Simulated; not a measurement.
# TiAs2: one candidate structure, part 4 of 4

Aim: relax TiAs2 from this start, Fe2P type (P-62m, No. 189), and see where it ends.

DFT PBE, scalar-relativistic, plane waves, PAW. Earlier steps stand in the parts before.

**5. The relaxation**

input.yaml

```yaml
crystal:
  lattice:
    - [7.2172569638, 0.0, 0.0]
    - [-3.6086284819, 6.2503278763, 0.0]
    - [0.0, 0.0, 3.4626929722]
  atoms:
    - { symbol: Ti, position: [0.3333333333, 0.6666666667, 0.0] }
    - { symbol: Ti, position: [0.6666666667, 0.3333333333, 0.0] }
    - { symbol: Ti, position: [0.0, 0.0, 0.5] }
    - { symbol: As, position: [0.2679623398, 0.0, 0.0] }
    - { symbol: As, position: [0.7320376602, 0.7320376602, 0.0] }
    - { symbol: As, position: [0.0, 0.2679623398, 0.0] }
    - { symbol: As, position: [0.5982174288, 0.0, 0.5] }
    - { symbol: As, position: [0.4017825712, 0.4017825712, 0.5] }
    - { symbol: As, position: [0.0, 0.5982174288, 0.5] }
basis:
  ecutwfc: 420
kpoints:
  mp_grid: { grid: [6, 6, 12] }
hamiltonian:
  xc: pbe
scf:
  occupations: { method: gaussian, width: 0.1 }
output:
  forces: true
  stress: true
  eigenvalues: true
relax:
  adjacent_minimum: "off"
  f_tol: 0.01
  max_steps: 80
  cell: { stress_tol: 0.05 }
```

The run is started by

```bash
$ dft run input.yaml --threads 1 --pin off --max-ram 2560MiB --backend cpu --events-out ev --progress --plain --runs-dir out
```

Log:

```text
Warning: RAYON_NUM_THREADS=1 ignored (pool sized by the plan → 1); use --threads N
Engine: dft, aarch64-unknown-linux-gnu
Pseudopotentials: kind: paw
Pseudopotential: Ti, paw, valence charge 12, recommended cutoff 420 eV (normal), Ti.paw
Pseudopotential: As, paw, valence charge 15, recommended cutoff 420 eV (normal), As.paw
Functional definition: PBE
  parameter kappa = 0.804
  parameter beta = 0.06672455060314922
  exchange = pbe_x(kappa = kappa, mu = beta*pi^2/3)
  correlation = pbe_c(beta = beta)
Crystal: 9 atoms, lattice volume = 156.203 Å³
Basis set: ecut = 420 eV, 3035 PW (Γ), exchange–correlation on 100×100×48 points (8 copies of the dense FFT grid, shifted against one another)
Bands: 76, of which v1, the nominal top of the filled ones, is band 63 counted from 1 (62 counted from 0)
Symmetry: 12 space group operations
Space group: P-62m (ITA 189), of the structure as read, at distance tolerance 5.4e-5 Å
k-points: 49 of 432 (time reversal used)
Non-local potential: Ti, projectors of the file, l = 0: 3, l = 1: 2, l = 2: 3, l = 3: 1
Non-local potential: As, projectors of the file, l = 0: 2, l = 1: 2, l = 2: 3, l = 3: 1
PAW form: soft (Blöchl's): semilocal exchange-correlation on the pseudo side does not see the compensation charge
PAW one-centre angular grid: Ti, 590 points (default); XC on 64 Gauss nodes
PAW one-centre angular grid: As, 590 points (default); XC on 64 Gauss nodes
Initial density: superposition of atomic densities (neutral atoms: chi_scale 0, normalization atom), corrected by the library's trained network
Initial wavefunctions: pseudopotential atomic-orbital guess
Functional: x = pbe(κ = 0.804, μ = 0.2195149727645171), c = pbe(β = 0.06672455060314922)
SCF iter   1: F=—  HF=-36639.611545 eV  |F-HF|=—  |Δ(HF+E_count)|=         —  Δρ=4.49e-3  dr2=2.47e-2  ethr=1.77e-3  ⟨swp⟩=5.7  Hψ=13250  notcnv=0
preconditioner: auto → Kerker (q_TF=auto, 2.632 Å⁻¹)  [metal: Δε(μ)=0.001 eV  Ē_g=6.776 eV  σ=0.100 eV  W_gap=0.00  n_scr=44 (ndim 8)  ℏωp=19.3 eV  f_vac=0.000  D(μ)=5.56/eV (n_scr^D=44)]
SCF iter   2: F=—  HF=-36639.611634 eV  |F-HF|=—  |Δ(HF+E_count)|=   8.96e-5  Δρ=2.63e-3  dr2=1.03e-2  ethr=1.96e-5  ⟨swp⟩=1.0  Hψ=4312  notcnv=0
SCF iter   3: F=—  HF=-36639.612579 eV  |F-HF|=—  |Δ(HF+E_count)|=   9.45e-4  Δρ=5.43e-4  dr2=7.57e-4  ethr=8.15e-6  ⟨swp⟩=2.0  Hψ=6468  notcnv=0
SCF iter   4: F=—  HF=-36639.611949 eV  |F-HF|=—  |Δ(HF+E_count)|=   6.31e-4  Δρ=2.94e-4  dr2=1.84e-4  ethr=6.00e-7  ⟨swp⟩=2.0  Hψ=6471  notcnv=0
SCF iter   5: F=—  HF=-36639.611926 eV  |F-HF|=—  |Δ(HF+E_count)|=   2.22e-5  Δρ=8.25e-5  dr2=1.47e-5  ethr=1.46e-7  ⟨swp⟩=2.0  Hψ=6470  notcnv=0
SCF iter   6: F=—  HF=-36639.611944 eV  |F-HF|=—  |Δ(HF+E_count)|=   1.78e-5  Δρ=2.00e-5  dr2=7.95e-7  ethr=1.16e-8  ⟨swp⟩=2.0  Hψ=6471  notcnv=0
SCF iter   7: F=-36639.611944 eV  HF=-36639.611944 eV  |F-HF|=2.96e-8  |Δ(HF+E_count)|=   1.07e-7  Δρ=5.90e-6  dr2=5.88e-8  ethr=7.94e-11  ⟨swp⟩=6.9  Hψ=16325  notcnv=0
SCF 1 converged in 7 iterations: F = -36639.611944 eV  dr2 = 5.88e-8
relax step   1: F+E_penalty+E_count = -36639.61194406 eV  Δ(F+E_penalty+E_count) = +0.000e0 eV  max|allowed force component| = 5.193e-2 eV/Å  Δτ_max = 0.0000 Å  P = +0.016 GPa  Ω = 156.203 Å³  (7 SCF iters, dr2 threshold 1.00e-7 eV, accepted)
Crystal: 9 atoms, lattice volume = 156.298 Å³
Initial density: handed on by an earlier stage of this run
Initial wavefunctions: those handed on with the density
iter 1 solved again at ethr=5.40e-7 eV; its pass at ethr=3.10e-3 eV (dr2=6.80e-4 eV) is discarded
SCF iter   1: F=—  HF=-36639.614111 eV  |F-HF|=—  |Δ(HF+E_count)|=         —  Δρ=8.50e-4  dr2=8.19e-4  ethr=5.40e-7  ⟨swp⟩=2.2  Hψ=15593  notcnv=0
preconditioner: auto → Kerker (q_TF=auto, 2.632 Å⁻¹)  [metal: Δε(μ)=0.006 eV  Ē_g=6.767 eV  σ=0.100 eV  W_gap=0.03  n_scr=44 (ndim 8)  ℏωp=19.2 eV  f_vac=0.000  D(μ)=5.34/eV (n_scr^D=32)]
SCF iter   2: F=—  HF=-36639.614016 eV  |F-HF|=—  |Δ(HF+E_count)|=   9.49e-5  Δρ=5.08e-4  dr2=3.22e-4  ethr=5.40e-7  ⟨swp⟩=1.0  Hψ=3727  notcnv=0
SCF iter   3: F=—  HF=-36639.613974 eV  |F-HF|=—  |Δ(HF+E_count)|=   4.20e-5  Δρ=7.38e-5  dr2=1.06e-5  ethr=2.55e-7  ⟨swp⟩=2.0  Hψ=4448  notcnv=0
SCF iter   4: F=—  HF=-36639.613990 eV  |F-HF|=—  |Δ(HF+E_count)|=   1.59e-5  Δρ=1.86e-5  dr2=8.43e-7  ethr=8.39e-9  ⟨swp⟩=2.0  Hψ=6218  notcnv=0
iter 5 did not close the SCF: its close was put off for the readings that it lacked (scf_convergence_deferred on its scf_iter line)
SCF iter   5: F=-36639.613989 eV  HF=-36639.613989 eV  |F-HF|=2.66e-7  |Δ(HF+E_count)|=   8.59e-8  Δρ=6.87e-6  dr2=1.13e-7  ethr=6.69e-10  ⟨swp⟩=2.0  Hψ=6671  notcnv=0
SCF iter   6: F=-36639.613989 eV  HF=-36639.613989 eV  |F-HF|=3.51e-9  |Δ(HF+E_count)|=   1.10e-7  Δρ=2.73e-6  dr2=1.34e-8  ethr=8.98e-11  ⟨swp⟩=2.1  Hψ=12283  notcnv=0
SCF 2 converged in 6 iterations: F = -36639.613989 eV  dr2 = 1.34e-8
relax step   2: F+E_penalty+E_count = -36639.61398933 eV  Δ(F+E_penalty+E_count) = -2.045e-3 eV  max|allowed force component| = 1.543e-2 eV/Å  Δτ_max = 0.0186 Å  P = -0.069 GPa  Ω = 156.298 Å³  energy of the carried Pulay correction = -1.447e-5 eV  (6 SCF iters, dr2 threshold 3.10e-7 eV, accepted)
Crystal: 9 atoms, lattice volume = 156.206 Å³
iter 1 solved again at ethr=5.06e-8 eV; its pass at ethr=3.10e-3 eV (dr2=6.38e-5 eV) is discarded
SCF iter   1: F=—  HF=-36639.614181 eV  |F-HF|=—  |Δ(HF+E_count)|=         —  Δρ=1.89e-4  dr2=7.16e-5  ethr=5.06e-8  ⟨swp⟩=2.4  Hψ=15003  notcnv=0
preconditioner: auto → Kerker (q_TF=auto, 2.632 Å⁻¹)  [metal: Δε(μ)=0.009 eV  Ē_g=6.770 eV  σ=0.100 eV  W_gap=0.05  n_scr=44 (ndim 8)  ℏωp=19.3 eV  f_vac=0.000  D(μ)=5.40/eV (n_scr^D=32)]
SCF iter   2: F=—  HF=-36639.614197 eV  |F-HF|=—  |Δ(HF+E_count)|=   1.58e-5  Δρ=1.09e-4  dr2=2.45e-5  ethr=5.06e-8  ⟨swp⟩=1.1  Hψ=3730  notcnv=0
SCF iter   3: F=—  HF=-36639.614193 eV  |F-HF|=—  |Δ(HF+E_count)|=   4.04e-6  Δρ=1.79e-5  dr2=6.06e-7  ethr=1.94e-8  ⟨swp⟩=2.0  Hψ=4215  notcnv=0
SCF iter   4: F=—  HF=-36639.614193 eV  |F-HF|=—  |Δ(HF+E_count)|=   6.93e-8  Δρ=5.14e-6  dr2=6.56e-8  ethr=4.81e-10  ⟨swp⟩=2.0  Hψ=6666  notcnv=0
iter 5 did not close the SCF: its close was put off for the readings that it lacked (scf_convergence_deferred on its scf_iter line)
SCF iter   5: F=-36639.614193 eV  HF=-36639.614193 eV  |F-HF|=1.52e-8  |Δ(HF+E_count)|=   5.10e-9  Δρ=1.56e-6  dr2=6.49e-9  ethr=5.20e-11  ⟨swp⟩=2.0  Hψ=6671  notcnv=0
SCF iter   6: F=-36639.614193 eV  HF=-36639.614193 eV  |F-HF|=2.26e-10  |Δ(HF+E_count)|=   6.08e-9  Δρ=6.70e-7  dr2=7.85e-10  ethr=5.15e-12  ⟨swp⟩=2.0  Hψ=11429  notcnv=0
SCF 3 converged in 6 iterations: F = -36639.614193 eV  dr2 = 7.85e-10
relax step   3: F+E_penalty+E_count = -36639.61419294 eV  Δ(F+E_penalty+E_count) = -2.036e-4 eV  max|allowed force component| = 1.974e-3 eV/Å  Δτ_max = 0.0025 Å  P = +0.006 GPa  Ω = 156.206 Å³  energy of the carried Pulay correction = -4.745e-7 eV  (6 SCF iters, dr2 threshold 4.80e-8 eV, accepted)
Initial wavefunctions: pseudopotential atomic-orbital guess (no wavefunctions were taken with the density)
iter 1 solved again at ethr=1.95e-8 eV; its pass at ethr=3.10e-3 eV (dr2=2.46e-5 eV) is discarded
SCF iter   1: F=—  HF=-36639.614171 eV  |F-HF|=—  |Δ(HF+E_count)|=         —  Δρ=2.20e-6  dr2=1.70e-9  ethr=1.95e-8  ⟨swp⟩=2.3  Hψ=20766  notcnv=0
eigensolver tolerance schedule: the retry pair's looser diagonalisation over-reported the residual by 14486.53 of it (diagonalisation noise at 0.10 of the residual, at the tolerance the schedule requests for it); recorded, not acted on — ethr = c·dr2/N_el stays at c = 1.0e-1
preconditioner: auto → Kerker (q_TF=auto, 2.632 Å⁻¹)  [metal: Δε(μ)=0.009 eV  Ē_g=6.771 eV  σ=0.100 eV  W_gap=0.05  n_scr=44 (ndim 8)  ℏωp=19.3 eV  f_vac=0.000  D(μ)=5.40/eV (n_scr^D=32)]
SCF iter   2: F=—  HF=-36639.614191 eV  |F-HF|=—  |Δ(HF+E_count)|=   2.00e-5  Δρ=1.31e-6  dr2=7.59e-10  ethr=1.35e-12  ⟨swp⟩=3.0  Hψ=8334  notcnv=0
SCF iter   3: F=—  HF=-36639.614191 eV  |F-HF|=—  |Δ(HF+E_count)|=  6.91e-10  Δρ=6.28e-7  dr2=2.54e-10  ethr=1.00e-12  ⟨swp⟩=2.8  Hψ=6535  notcnv=0
iter 4 did not close the SCF: its close was put off for the readings that it lacked (scf_convergence_deferred on its scf_iter line)
SCF iter   4: F=-36639.614191 eV  HF=-36639.614191 eV  |F-HF|=7.28e-12  |Δ(HF+E_count)|=  2.40e-10  Δρ=1.24e-7  dr2=3.21e-11  ethr=1.00e-12  ⟨swp⟩=1.0  Hψ=3724  notcnv=0
iter 5 did not close the SCF: its close was put off for the readings that it lacked (scf_convergence_deferred on its scf_iter line)
SCF iter   5: F=-36639.614191 eV  HF=-36639.614191 eV  |F-HF|=0.00e0  |Δ(HF+E_count)|=    0.00e0  Δρ=3.95e-8  dr2=5.26e-12  ethr=1.00e-12  ⟨swp⟩=1.0  Hψ=3724  notcnv=0
iter 6 did not close the SCF: its close was put off for the readings that it lacked (scf_convergence_deferred on its scf_iter line)
SCF iter   6: F=-36639.614191 eV  HF=-36639.614191 eV  |F-HF|=0.00e0  |Δ(HF+E_count)|=    0.00e0  Δρ=1.31e-8  dr2=4.04e-13  ethr=1.00e-12  ⟨swp⟩=1.0  Hψ=3724  notcnv=0
iter 7 did not close the SCF: its close was put off for the readings that it lacked (scf_convergence_deferred on its scf_iter line)
SCF iter   7: F=-36639.614191 eV  HF=-36639.614191 eV  |F-HF|=7.28e-12  |Δ(HF+E_count)|=    0.00e0  Δρ=6.66e-9  dr2=5.43e-14  ethr=1.00e-12  ⟨swp⟩=1.0  Hψ=3724  notcnv=0
SCF iter   8: F=-36639.614191 eV  HF=-36639.614191 eV  |F-HF|=0.00e0  |Δ(HF+E_count)|=    0.00e0  Δρ=2.54e-9  dr2=9.33e-15  ethr=1.00e-12  ⟨swp⟩=1.4  Hψ=7902  notcnv=0
SCF 4 converged in 8 iterations: F = -36639.614191 eV  dr2 = 9.33e-15
relax step   4: F+E_penalty+E_count = -36639.61419138 eV  Δ(F+E_penalty+E_count) = +1.558e-6 eV  max|allowed force component| = 1.974e-3 eV/Å  Δτ_max = 0.0000 Å  P = +0.006 GPa  Ω = 156.206 Å³  stress off target by 8.32e-3 GPa  SCF on the basis re-selected at this cell (its energy is not comparable with the rows above)  (8 SCF iters)
basis re-selected at this cell: Δ(F+E_penalty+E_count) = +1.558e-6 eV, ΔP = +0.000 GPa vs the last step (what re-selecting the basis moved, of the pressure what is left beyond the Pulay correction that the steps carried, after the strain that the cell walked since its last selection, with what the two solves' SCF thresholds leave and, on support functions, any second-order correction that the steps lacked; it is no measure of the basis error at this ecutwfc). This SCF's stress stands 8.32e-3 GPa from its target on what of the cell is left free (relax.cell.stress_tol is 5.00e-2 GPa) and its largest allowed force component is 1.97e-3 eV/Å (relax.f_tol is 1.00e-2 eV/Å): within both
SCF converged after 8 iterations
Free energy (F): -36639.614191 eV
Harris-Foulkes:  -36639.614191 eV  (|F-HF|=0.00e0)
Internal energy: -36639.587198 eV  (E = F + TS)
E sigma→0 (E₀):  -36639.600695 eV
Entropy (-TS):   -0.026994 eV (-2.999 meV/atom)
Fermi energy:    13.387836 eV
--- Per-component energies (eV) ---
  E_band       = -1575.132752
  E_kinetic    = 1440.201048
  E_local      = -10915.213162  (includes V_loc(G=0)·N_el)
  E_nonlocal   = -3998.426120
  E_hartree    = 5933.136306
  E_xc         = -772.385679
  E_vxc        = -847.962984  (∫ρ·V_xc dr)
  E_paw        = -14153.717562  (= ΣΔE_a)
  E_vpaw       = 879.995414  (= ΣTr[D̂ρ^β])
  E_aug_tail   = 0.000440  (compensation charges beyond the density's cutoff)
  E_ewald      = -14173.182468
  E_smearing   = -0.026994  (= −TS)
  E_closure    = -0.000000  (closes the sum)
  Σ components = -36639.614191   (vs F -36639.614191, Δ=0.00e0)
--- Forces (eV/Å), atoms counted from 1 ---
  atom   1  Ti    -0.00000000     0.00000000     0.00000000
  atom   2  Ti     0.00000000    -0.00000000     0.00000000
  atom   3  Ti     0.00000000     0.00000000     0.00000000
  atom   4  As     0.00197383    -0.00000000     0.00000000
  atom   5  As    -0.00098691    -0.00170939     0.00000000
  atom   6  As    -0.00098691     0.00170939     0.00000000
  atom   7  As    -0.00008428     0.00000000     0.00000000
  atom   8  As     0.00004214     0.00007299     0.00000000
  atom   9  As     0.00004214    -0.00007299     0.00000000
  max |Σ_I F_I| component: 1.03e-16 eV/Å
--- Stress (GPa, compression-positive) ---
        0.008318      -0.000000       0.000000
        0.000000       0.008318       0.000000
        0.000000       0.000000       0.001512
  P = ⅓ Tr σ = 0.0060 GPa (0.060 kbar)
--- Band table (eV; the first three rows and the last of 49) ---
  k-point 0: bands = ["-43.6604", "-43.6598", "-43.1884", "-22.1295", "-22.1295", "-22.1284", "-22.1230", "-22.1224", "-22.1224", "-22.0628", "-22.0628", "-22.0609", "-22.0539", "-22.0484", "-22.0484", "-22.0300", "-22.0294", "-22.0294", "-21.8760", "-21.8760", "-21.8723", "-21.8639", "-21.8639", "-21.8629", "-21.8623", "-21.8585", "-21.8585", "-21.8504", "-21.8504", "-21.8478", "-21.8411", "-21.8362", "-21.8362", "-19.9306", "-19.9242", "-19.9184", "-19.9184", "-19.9060", "-19.9060", "-19.4877", "-19.4877", "-19.4632", "-0.2599", "2.1303", "2.1303", "2.6028", "2.6028", "4.4412", "7.5716", "8.7559", "9.6726", "9.6726", "12.0044", "12.1053", "12.1174", "12.1174", "12.4751", "12.4751", "12.5729", "12.5729", "12.5751", "12.6998", "12.6998", "13.1182", "14.2592", "14.2592", "14.4862", "14.4862", "15.3802", "15.3802", "15.8651", "15.8651", "16.9299", "16.9846", "17.0306", "17.0306"]
  k-point 1: bands = ["-43.6601", "-43.6594", "-43.1880", "-22.1292", "-22.1292", "-22.1281", "-22.1231", "-22.1225", "-22.1225", "-22.0628", "-22.0628", "-22.0610", "-22.0536", "-22.0489", "-22.0489", "-22.0300", "-22.0292", "-22.0292", "-21.8755", "-21.8755", "-21.8721", "-21.8641", "-21.8641", "-21.8631", "-21.8618", "-21.8585", "-21.8585", "-21.8510", "-21.8510", "-21.8478", "-21.8410", "-21.8361", "-21.8361", "-19.9350", "-19.9290", "-19.9176", "-19.9176", "-19.9053", "-19.9053", "-19.4865", "-19.4865", "-19.4694", "-0.1788", "2.1875", "2.1875", "2.6522", "2.6522", "4.4506", "7.6649", "8.7093", "9.7334", "9.7334", "11.5589", "11.5589", "11.7102", "11.8692", "11.8692", "12.0371", "12.5870", "12.7932", "12.7932", "12.9664", "12.9664", "13.4315", "14.2638", "14.2638", "14.5689", "14.5689", "15.3658", "15.3658", "15.7890", "15.7890", "16.5573", "16.9918", "16.9918", "17.1127"]
  k-point 2: bands = ["-43.6592", "-43.6586", "-43.1870", "-22.1282", "-22.1282", "-22.1272", "-22.1234", "-22.1229", "-22.1229", "-22.0627", "-22.0627", "-22.0613", "-22.0530", "-22.0502", "-22.0502", "-22.0298", "-22.0287", "-22.0287", "-21.8742", "-21.8742", "-21.8717", "-21.8646", "-21.8646", "-21.8636", "-21.8605", "-21.8583", "-21.8583", "-21.8525", "-21.8525", "-21.8478", "-21.8408", "-21.8357", "-21.8357", "-19.9472", "-19.9420", "-19.9157", "-19.9157", "-19.9035", "-19.9035", "-19.4863", "-19.4832", "-19.4832", "0.0621", "2.3541", "2.3541", "2.7939", "2.7939", "4.4355", "7.9401", "8.5437", "9.8783", "9.8783", "10.7175", "10.7175", "10.9416", "10.9416", "11.2582", "12.0685", "12.5908", "12.7555", "12.7555", "13.1217", "13.1217", "13.9047", "14.0697", "14.0697", "14.7784", "14.7784", "15.3294", "15.3294", "15.6681", "15.8633", "15.8633", "17.0426", "17.0426", "17.1809"]
  k-point 48: bands = ["-43.6554", "-43.6554", "-43.1829", "-22.1248", "-22.1246", "-22.1246", "-22.1242", "-22.1242", "-22.1237", "-22.0627", "-22.0620", "-22.0620", "-22.0550", "-22.0532", "-22.0532", "-22.0275", "-22.0275", "-22.0263", "-21.8714", "-21.8674", "-21.8674", "-21.8674", "-21.8674", "-21.8645", "-21.8597", "-21.8597", "-21.8552", "-21.8552", "-21.8530", "-21.8523", "-21.8428", "-21.8333", "-21.8333", "-19.9959", "-19.9959", "-19.9105", "-19.9016", "-19.9016", "-19.8928", "-19.5551", "-19.4697", "-19.4697", "2.7505", "2.9854", "2.9854", "3.1128", "3.1128", "3.2115", "8.2387", "8.3822", "8.3822", "8.6177", "9.0545", "9.0545", "10.9965", "11.0858", "11.0858", "11.4436", "11.4436", "11.8298", "12.1153", "12.7866", "12.7866", "13.5866", "13.5866", "14.0248", "15.3613", "15.4922", "15.4922", "15.5870", "15.5870", "15.7306", "16.2692", "16.2692", "16.5084", "16.6821"]
--- Relaxed structure (3 steps of the walk, 3 accepted, 1 SCFs on fresh bases) ---
  F+E_penalty+E_count = -36639.61419138 eV   max|allowed force component| = 1.974e-3 eV/Å   (the final SCF, on the basis selected at the relaxed cell)
  cell:  # Å, volume = 156.2060 Å³
    - [7.2278082058864275, 0.0, 0.0]
    - [-3.6139041029432137, 6.259465519979273, 0.0]
    - [0.0, 0.0, 3.4526595079795297]
  atoms:
    - { symbol: Ti, position: [0.3333333333333333, 0.6666666666666667, 0.0] }
    - { symbol: Ti, position: [0.6666666666666667, 0.3333333333333333, 0.0] }
    - { symbol: Ti, position: [4.3397922855044943e-20, 4.1084350186734445e-35, 0.5] }
    - { symbol: As, position: [0.267514156137166, 0.0, 0.0] }
    - { symbol: As, position: [0.732485843862834, 0.7324858438628339, 0.0] }
    - { symbol: As, position: [-2.7755575615628914e-17, 0.26751415613716595, 0.0] }
    - { symbol: As, position: [0.5959772548089701, 0.0, 0.5] }
    - { symbol: As, position: [0.40402274519102993, 0.4040227451910299, 0.5] }
    - { symbol: As, position: [-5.551115123125783e-17, 0.59597725480897, 0.5] }
```

Wall time 5.8 min (1 thread of Arm Neoverse V1, shared host); peak memory 0.69 GiB.

The steps of the relaxation:

| step | energy from step 1 (eV/cell) | largest force component (eV/Å) | pressure (GPa) | volume (Å³) |
| --- | --- | --- | --- | --- |
| 1 | 0.0000 | 0.0519 | 0.02 | 156.20 |
| 2 | -0.0020 | 0.0154 | -0.07 | 156.30 |
| 3 | -0.0022 | 0.0020 | 0.01 | 156.21 |
| 4 | -0.0022 | 0.0020 | 0.01 | 156.21 |

Step 1 is the start. Step 4 repeats the geometry before it on a plane-wave basis chosen anew for that cell, so its energy need not be comparable with the rows above.

|  | before | after | change |
| --- | --- | --- | --- |
| a (Å) | 7.217 | 7.228 | +0.1 % |
| b (Å) | 7.217 | 7.228 | +0.1 % |
| c (Å) | 3.463 | 3.453 | -0.3 % |
| volume (Å³/atom) | 17.36 | 17.36 | 0.0 % |
| shortest distance (Å) | 2.596 | 2.592 | -0.1 % |
| space group (0.01 Å) | P-62m | P-62m | same |

Forces and stress were held to the start's 12 operations: a distortion of lower symmetry was not tested.

**6. Results**

What follows sums up all 4 parts. Changes of volume or cell count from the first structure of part 1.

Formation energies count from the elements, computed with the same settings in runs not shown here.

| quantity | value |
| --- | --- |
| cell | a = 7.228 Å, b = 7.228 Å, c = 3.453 Å, α = 90.00°, β = 90.00°, γ = 120.00° |
| space group | P-62m (No. 189) |
| volume | 17.36 Å³/atom |
| gap on the mesh | none (metal) |
| formation energy from the elements | -0.421 eV/atom |

The space group stayed P-62m, and from the first guess the volume went from 16.17 to 17.36 Å³/atom. With -0.42 eV/atom it lies under the elements, which doesn't yet make it stable against other compounds of them.
